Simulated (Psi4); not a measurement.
# QCISD(T)/jun-cc-pVDZ run of GeClF (SMILES [F][Ge][Cl])

Aim: the energy change on altering one bond length of GeClF at QCISD(T)/jun-cc-pVDZ, from 2 runs. 

Program for the calculation: Psi4 1.11.

1 further run of the same task is left out (set aside as unsound or not needed).

## (1) The system as given

GeClF has 3 atoms, charge 0, and is taken as a singlet. SMILES: `[F][Ge][Cl]`. Geometry: relaxed at PBE0-D4/def2-TZVP.

Bond lengths: F1–Ge2 1.748 Å, Ge2–Cl3 2.180 Å. Angles: F1–Ge2–Cl3 98.3°.

## (2) The energy at QCISD(T)/jun-cc-pVDZ

input.json reads:

```json
{
 "schema_name": "qcschema_input",
 "schema_version": 1,
 "molecule": {
  "schema_name": "qcschema_molecule",
  "schema_version": 2,
  "symbols": ["F", "Ge", "Cl"],
  "geometry": [0.20862576, 2.68095445, 0.38966153, -1.44148309, 0.06727425, -0.77535463, 1.21244828, -2.87068296, 0.36093769],
  "molecular_charge": 0,
  "molecular_multiplicity": 1
 },
 "driver": "energy",
 "model": {
  "method": "qcisd(t)",
  "basis": "jun-cc-pVDZ"
 },
 "keywords": {
  "reference": "rhf",
  "scf_type": "pk",
  "freeze_core": true
 }
}
```

Launch:

```
$ psi4 --qcschema input.json -n 1 --memory 1600MB
```

stdout:

```text
[...]
  Running in cs symmetry.
[...]
  Nuclear repulsion =  246.377351970160703
[...]
  Multiplicity = 1
[...]
  Nalpha       = 29
  Nbeta        = 29
[...]
    Number of basis functions: 71
[...]
   @RHF iter   1: -2633.97749506788614   -4.48384e+00   1.71776e-02 DIIS/ADIIS
[...]
   @RHF iter  12: -2634.36761220321432   -1.36424e-12   4.50085e-09 DIIS
[...]
    Orbital Energies [Eh]
    ---------------------
    Doubly Occupied:
       1Ap  -405.380682     2Ap  -104.831352     3Ap   -52.279374
       1App  -46.367760     4Ap   -46.366927     5Ap   -46.366341
       6Ap   -26.290250     7Ap   -10.559958     8Ap    -8.026645
       2App   -8.024618     9Ap    -8.024225    10Ap    -7.297466
       3App   -5.270796    11Ap    -5.268299    12Ap    -5.265070
      13Ap    -1.745997    14Ap    -1.737333     4App   -1.737071
       5App   -1.733157    15Ap    -1.729451    16Ap    -1.558104
      17Ap    -1.094888    18Ap    -0.739767    19Ap    -0.648765
       6App   -0.638666    20Ap    -0.582150     7App   -0.477851
      21Ap    -0.475005    22Ap    -0.410120
[...]
  @RHF Final Energy: -2634.36761220321432
   => Energetics <=
    Nuclear Repulsion Energy =            246.3773519701607029
    One-Electron Energy =               -4159.6337549735453649
    Two-Electron Energy =                1278.8887908001704545
    Total Energy =                      -2634.3676122032138665
[...]
 Multipole Moments:
 ------------------------------------------------------------------------------------
     Multipole            Electronic (a.u.)      Nuclear  (a.u.)        Total (a.u.)
 ------------------------------------------------------------------------------------
 L = 1.  Multiply by 2.5417464519 to convert [e a0] to [Debye]
 Dipole X            :         -5.1348897            4.0496531           -1.0852366
 Dipole Y            :          2.2361553           -2.3583850           -0.1222297
 Dipole Z            :          0.0000000            0.0000000            0.0000000
 Magnitude           :                                                    1.0920982
[...]
      * MP2 total energy:                  -2634.787684792235
[...]
      * MP3 total energy:                  -2634.798899968787
[...]
      * QCISD total energy:                -2634.809483002405
[...]
```

The result, in JSON:

```text
{
 "driver": "energy",
 "model": {
  "method": "qcisd(t)",
  "basis": "jun-cc-pVDZ"
 },
 "success": true,
 "return_result": -2634.8199620361797,
 "properties": {
  "calcinfo_nbasis": 71,
  "calcinfo_nmo": 71,
  "calcinfo_nalpha": 29,
  "calcinfo_nbeta": 29,
  "calcinfo_natom": 3,
  "nuclear_repulsion_energy": 246.3773519701607,
  "return_energy": -2634.8199620361797,
  "scf_one_electron_energy": -4159.633754973545,
  "scf_two_electron_energy": 1278.8887908001705,
  "scf_dipole_moment": [-1.0852365987937294, -0.12222969710397802, 0.0],
  "scf_total_energy": -2634.3676122032143,
  "scf_iterations": 12,
  "mp2_same_spin_correlation_energy": -0.11447414040148465,
  "mp2_opposite_spin_correlation_energy": -0.30559844861906177,
  "mp2_singles_energy": 0.0,
  "mp2_doubles_energy": -0.42007258902054645,
  "mp2_correlation_energy": -0.42007258902054645,
  "mp2_total_energy": -2634.787684792235
 }
}
```

It took 23 s on 1 thread of Intel Xeon Platinum 8488C (Sapphire Rapids), shared host; peak memory 0.43 GiB.

## (3) The distorted shape, same level

clfge.in reads:

```
memory 1.6 GB

molecule molecule1 {
  F
  Ge 1 1.9228
  Cl 2 2.179677 1 98.34974
}

set basis jun-cc-pVDZ
set reference rhf
set scf_type pk
set freeze_core true

energy('qcisd(t)')
```

Launch:

```
$ psi4 -i clfge.in -o clfge.out -n 1
```

clfge.out:

```text
[...]
  Running in cs symmetry.
[...]
  Nuclear repulsion =  237.374661540955117
[...]
  Multiplicity = 1
[...]
  Nalpha       = 29
  Nbeta        = 29
[...]
    Number of basis functions: 71
[...]
   @RHF iter   1: -2633.95800329803888   -4.70965e+00   1.73443e-02 DIIS/ADIIS
[...]
   @RHF iter  12: -2634.35805105619920   -2.27374e-12   5.50227e-09 DIIS
[...]
    Orbital Energies [Eh]
    ---------------------
    Doubly Occupied:
       1Ap  -405.399109     2Ap  -104.841927     3Ap   -52.296643
       1App  -46.384963     4Ap   -46.384236     5Ap   -46.383725
       6Ap   -26.255259     7Ap   -10.570228     8Ap    -8.036910
       2App   -8.034850     9Ap    -8.034461    10Ap    -7.311563
       3App   -5.284622    11Ap    -5.281555    12Ap    -5.278773
      13Ap    -1.752867     4App   -1.750184    14Ap    -1.748655
       5App   -1.746834    15Ap    -1.742811    16Ap    -1.505575
      17Ap    -1.103783    18Ap    -0.705209    19Ap    -0.601321
       6App   -0.591316    20Ap    -0.574063     7App   -0.486196
      21Ap    -0.482554    22Ap    -0.423186
[...]
  @RHF Final Energy: -2634.35805105619920
   => Energetics <=
    Nuclear Repulsion Energy =            237.3746615409551168
    One-Electron Energy =               -4141.4786731350659466
    Two-Electron Energy =                1269.7459605379119694
    Total Energy =                      -2634.3580510561987467
[...]
 Multipole Moments:
 ------------------------------------------------------------------------------------
     Multipole            Electronic (a.u.)      Nuclear  (a.u.)        Total (a.u.)
 ------------------------------------------------------------------------------------
 L = 1.  Multiply by 2.5417464519 to convert [e a0] to [Debye]
 Dipole X            :         -5.3744083            4.6496097           -0.7247986
 Dipole Y            :         -1.9517079            0.7122751           -1.2394327
 Dipole Z            :          0.0000000            0.0000000            0.0000000
 Magnitude           :                                                    1.4358017
[...]
      * MP2 total energy:                  -2634.782452960365
[...]
      * MP3 total energy:                  -2634.791873721981
[...]
      * QCISD total energy:                -2634.804311290867
[...]
```

Run time: 22 s. Hardware: 1 thread of Intel Xeon Platinum 8488C (Sapphire Rapids), shared host; peak memory 0.44 GiB.

## (4) What came out

Level: QCISD(T)/jun-cc-pVDZ, 15 core orbitals frozen.

```
                                                          quantity           value
                                         first shape: total energy  -2634.81996 Eh
                  first shape: HOMO energy (Hartree–Fock orbitals)       -11.16 eV
                  first shape: LUMO energy (Hartree–Fock orbitals)        -0.19 eV
                first shape: HOMO–LUMO gap (Hartree–Fock orbitals)        10.97 eV
         first shape: correlation energy (15 core orbitals frozen)      -452.3 mEh
                                        first shape: T1 diagnostic           0.015
                                     distorted shape: total energy  -2634.81529 Eh
              distorted shape: HOMO energy (Hartree–Fock orbitals)       -11.52 eV
              distorted shape: LUMO energy (Hartree–Fock orbitals)        -0.49 eV
            distorted shape: HOMO–LUMO gap (Hartree–Fock orbitals)        11.02 eV
     distorted shape: correlation energy (15 core orbitals frozen)      -457.2 mEh
                                    distorted shape: T1 diagnostic           0.018
energy change with the F1–Ge2 bond stretched from 1.748 to 1.923 Å        0.127 eV
```

**Reading.** With the F1–Ge2 bond stretched from 1.748 to 1.923 Å the energy rises by 0.13 eV (12.3 kJ/mol). The first shape isn't relaxed at this level, so the change isn't measured from a minimum.
